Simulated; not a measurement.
# interstitial Al in Si: molecular dynamics, part 4 of 4

Aim: see whether the interstitial stays in its void or moves on. The start is relaxed first. Runs: 300 steps of 3 fs under a Langevin thermostat at 900 K; 170 steps of 18 fs under a Langevin thermostat at 1260 K. The host cell (diamond) has 16 atoms; the extra atom is the last.

DFT PBEsol, plane waves, PAW, scalar-relativistic, collinear spin. Earlier steps stand in the parts before.

## 10. Frames from the trajectory

Extended XYZ, with forces in eV/Å:

```xyz
17
Lattice="0.000 5.430 5.430 5.430 0.000 5.430 5.430 5.430 0.000" Properties=species:S:1:pos:R:3:forces:R:3 pbc="T T T" time_fs=36.0 T=924 dE=1.2881
Si   -0.380   -0.045   -0.630    0.328    0.088    2.164
Si    0.843    0.979    1.266    0.044    0.578   -0.906
Si    2.240    2.763    0.376   -0.695   -0.757   -1.518
Si    3.474    4.472    1.202    0.185    1.038    0.955
Si    2.356   -0.301    2.548   -0.410   -0.026   -0.921
Si    3.578    1.249    3.649    0.036    1.627    0.552
Si    4.667    3.197    2.868    0.978   -0.331   -0.625
Si    6.447    4.202    4.201    0.642   -2.014   -0.230
Si   -0.219    2.836    2.271    0.988    0.752   -0.240
Si    1.267    4.056    3.882   -1.501   -3.040    0.384
Si    2.120    5.685    2.887    3.594    1.016   -0.502
Si    4.038    6.977    3.673   -2.194   -1.991    0.311
Si    2.478    2.654    5.326   -1.114   -1.728   -0.865
Si    3.751    4.141    6.294    1.016    0.651    1.700
Si    5.224    5.642    5.343   -0.156    1.492    0.681
Si    6.523    7.120    7.099   -2.292    1.831   -2.464
Al    4.917    8.242    5.327    0.553    0.816    1.526
17
Lattice="0.000 5.430 5.430 5.430 0.000 5.430 5.430 5.430 0.000" Properties=species:S:1:pos:R:3:forces:R:3 pbc="T T T" time_fs=72.0 T=837 dE=2.3465
Si   -0.422   -0.165   -0.417   -0.771   -0.157   -0.525
Si    0.591    1.043    1.242   -0.025   -0.028    0.147
Si    2.001    2.645    0.351    1.304    0.828   -0.257
Si    3.490    4.536    1.361    1.279   -1.833   -1.504
Si    2.181   -0.351    2.235   -0.526    1.292    1.947
Si    3.398    1.239    3.718    1.734   -0.992   -1.165
Si    4.830    3.072    2.789   -0.398   -0.824    0.394
Si    6.565    4.013    4.073   -0.540    0.217   -0.104
Si   -0.139    3.119    2.191   -0.568   -2.863   -0.303
Si    1.171    3.845    3.723    1.056    1.756    2.089
Si    2.223    5.650    2.657   -0.475    1.551    2.277
Si    4.024    6.978    3.873   -2.059    0.568   -2.697
Si    2.552    2.638    5.207   -1.837   -0.294    0.366
Si    3.720    4.084    6.431    1.248    1.687   -1.717
Si    5.375    5.846    5.160   -0.415   -4.638   -0.699
Si    6.359    6.961    6.711    2.882    0.727    2.203
Al    4.726    8.079    5.745   -1.888    3.003   -0.453
17
Lattice="0.000 5.430 5.430 5.430 0.000 5.430 5.430 5.430 0.000" Properties=species:S:1:pos:R:3:forces:R:3 pbc="T T T" time_fs=108.0 T=1695 dE=3.9172
Si   -0.594   -0.248   -0.384   -1.022   -0.163    1.235
Si    0.559    1.004    1.181    0.616    1.130   -0.843
Si    2.085    2.712    0.139    0.621   -0.928    2.154
Si    3.279    4.710    1.661    3.119   -3.818   -3.793
Si    2.105   -0.183    2.333    1.074   -0.747   -0.321
Si    3.576    1.022    3.579    0.747    1.878    0.809
Si    5.195    2.708    2.769   -3.114   -1.473   -2.210
Si    6.673    3.735    3.858    0.438    2.776    0.622
Si   -0.114    2.785    2.451    0.370    2.033   -1.686
Si    1.075    4.000    4.055    0.275   -0.623   -0.299
Si    2.190    5.729    3.044   -2.667    2.606    1.325
Si    3.771    7.232    3.619   -2.189   -1.520   -1.129
Si    2.606    2.644    5.171    2.945    1.728   -1.887
Si    3.914    4.382    6.433   -0.181   -1.311    0.133
Si    5.154    5.850    5.029    1.135   -2.805   -0.580
Si    6.610    7.225    6.437   -1.898   -2.566    3.109
Al    4.547    7.978    5.484   -0.268    3.804    3.359
17
Lattice="0.000 5.430 5.430 5.430 0.000 5.430 5.430 5.430 0.000" Properties=species:S:1:pos:R:3:forces:R:3 pbc="T T T" time_fs=162.0 T=6897 dE=7.8554
Si   -0.760    0.177    0.017   -1.292   -2.315    1.430
Si    0.837    1.254    1.040    0.502   -0.610    1.576
Si    2.368    2.692    0.215    3.462   -2.904   -4.279
Si    3.064    4.198    1.774    4.235    2.426    1.030
Si    2.379   -0.025    2.506   -2.322   -1.114   -1.210
Si    3.708    1.169    3.712    1.233    1.826   -0.180
Si    5.002    2.887    2.611   -0.102   -0.637   -0.042
Si    6.726    3.783    3.919   -0.939    1.419   -0.398
Si    1.131    3.549    1.492   -8.758    2.318    4.272
Si    1.058    3.296    4.555    3.109    2.200   -3.814
Si    0.748    6.256    3.792    1.668    0.021   -0.857
Si    3.318    7.281    3.794    0.261   -1.081   -1.477
Si    3.117    2.869    5.079    0.433   -0.478    0.700
Si    3.857    4.448    6.481    1.832    0.074    0.118
Si    5.157    5.681    4.960    0.512    0.068    0.260
Si    6.865    7.009    6.410   -0.587   -0.540    0.202
Al    4.719    8.347    5.491   -3.246   -0.673    2.668
17
Lattice="0.000 5.430 5.430 5.430 0.000 5.430 5.430 5.430 0.000" Properties=species:S:1:pos:R:3:forces:R:3 pbc="T T T" time_fs=198.0 T=181191 dE=34.9486
Si   -1.017    0.043    0.394    0.227    1.149   -0.669
Si    0.894    1.304    1.296  -11.070   -0.319   -0.294
Si    2.100    6.859    2.189   33.444    3.328   47.796
Si    3.646    4.600    2.541   -2.197    1.837    1.016
Si    2.330   -0.077    2.306   -2.281   -5.863    3.579
Si    3.525    1.285    3.517    1.543    1.673    2.279
Si    5.272    3.136    2.283   -0.515    0.939   21.760
Si    6.393    4.211    3.956    4.295   -3.720   -1.128
Si    1.382    4.840    0.926    0.755   -9.755    0.739
Si    1.164    3.003    3.999    1.674   -0.858   -0.717
Si    0.833    7.166    3.693   -3.561   -0.344    6.906
Si    2.738    1.562    1.151   10.556    5.606   -3.627
Si    3.626    2.931    5.469   -0.940   -2.345   -1.576
Si    4.099    4.731    6.608    2.082    0.682    0.286
Si    5.215    5.631    4.722   -4.508    4.864    0.707
Si    6.844    6.741    6.401  -27.808    3.566  -52.706
Al    5.265    8.470    6.048   -1.697   -0.440  -24.351
17
Lattice="0.000 5.430 5.430 5.430 0.000 5.430 5.430 5.430 0.000" Properties=species:S:1:pos:R:3:forces:R:3 pbc="T T T" time_fs=234.0 T=2396979 dE=242.1722
Si   -1.581   -3.018   -1.245    9.834   25.675    3.181
Si    5.890    1.032    3.525 -131.585  243.251   38.210
Si   11.340    9.946   10.445   -5.205   -2.031    1.936
Si    1.204    5.430    1.861   21.982   -0.221  -32.352
Si    2.583   -0.643    2.173   -4.800  -13.646  -55.377
Si    2.814   -0.185    3.457   10.017   21.649   58.533
Si    1.009    3.746    7.560   -7.531   -5.416   -0.606
Si   11.579    5.823    3.204  101.061 -278.114 -106.230
Si    1.404    3.975    0.800    1.737   -9.792   -8.401
Si   14.422   -2.260    1.146    0.417   -3.493   -1.235
Si    2.502    4.703    4.889    3.299   -9.516    3.783
Si    3.481   -4.198   -5.137   49.101    7.275   47.612
Si    3.334    6.378    3.623   17.445  -22.809  -42.595
Si    4.805    5.027    6.899   -6.353   -0.517   -1.816
Si    2.458   11.872   10.279  -67.633    5.971   -7.024
Si   -4.836    6.929   -0.839    5.694   51.168  106.521
Al   -7.870   13.850    4.166    2.519   -9.435   -4.139
```

On run 2: The run blows up, reaching 2396979 K, so it describes no real motion.

## 11. Summary of results

This closing draws on all 4 parts.

| quantity | value |
| --- | --- |
| relaxation of the start | 3 moves, 0.341 eV lower |
| run 1: length | 300 steps of 3 fs |
| run 1: temperature, first and last step | 847 and 952 K |
| run 1: temperature, second half | mean 816 K, from 502 to 1183 K |
| run 1: potential energy, second half | +115 meV/atom from this run's first step |
| run 1: mean square displacement, second half | Al 0.129, Si 0.123 Å² |
| run 2: length | 13 steps of 18 fs, cut short |
| run 2: temperature, first and last step | 1186 and 2396979 K |
| run 2: temperature, second half | mean 462694 K, from 1819 to 2396979 K |
| run 2: potential energy, second half | +4021 meV/atom from this run's first step |

Mean temperatures of the second halves: 816 K, none that means anything (unstable run). In the last run: the run blows up, reaching 2396979 K, so it describes no real motion. The run was cut short, and these figures cover the steps done. 234 fs on 17 atoms is far too short and small for converged averages. Accuracy level and mesh were kept low to afford the steps.

Timing: 3 timed runs behind this (inputs of 17 atoms; 1 unconverged or failed) lasted 24 s to 13 min of wall time each, on one thread of AMD EPYC 9R45 (Zen 5). Among them: PBEsol relaxation, 24 s; PBEsol dynamics run, 13 min. Launch command: `dft run input.yaml --threads 1 --pin off --max-ram 3072MiB --backend cpu --events-out ev --progress --plain --runs-dir out`. This isn't a like-for-like benchmark. The machines were shared with other jobs. The program was a development build.
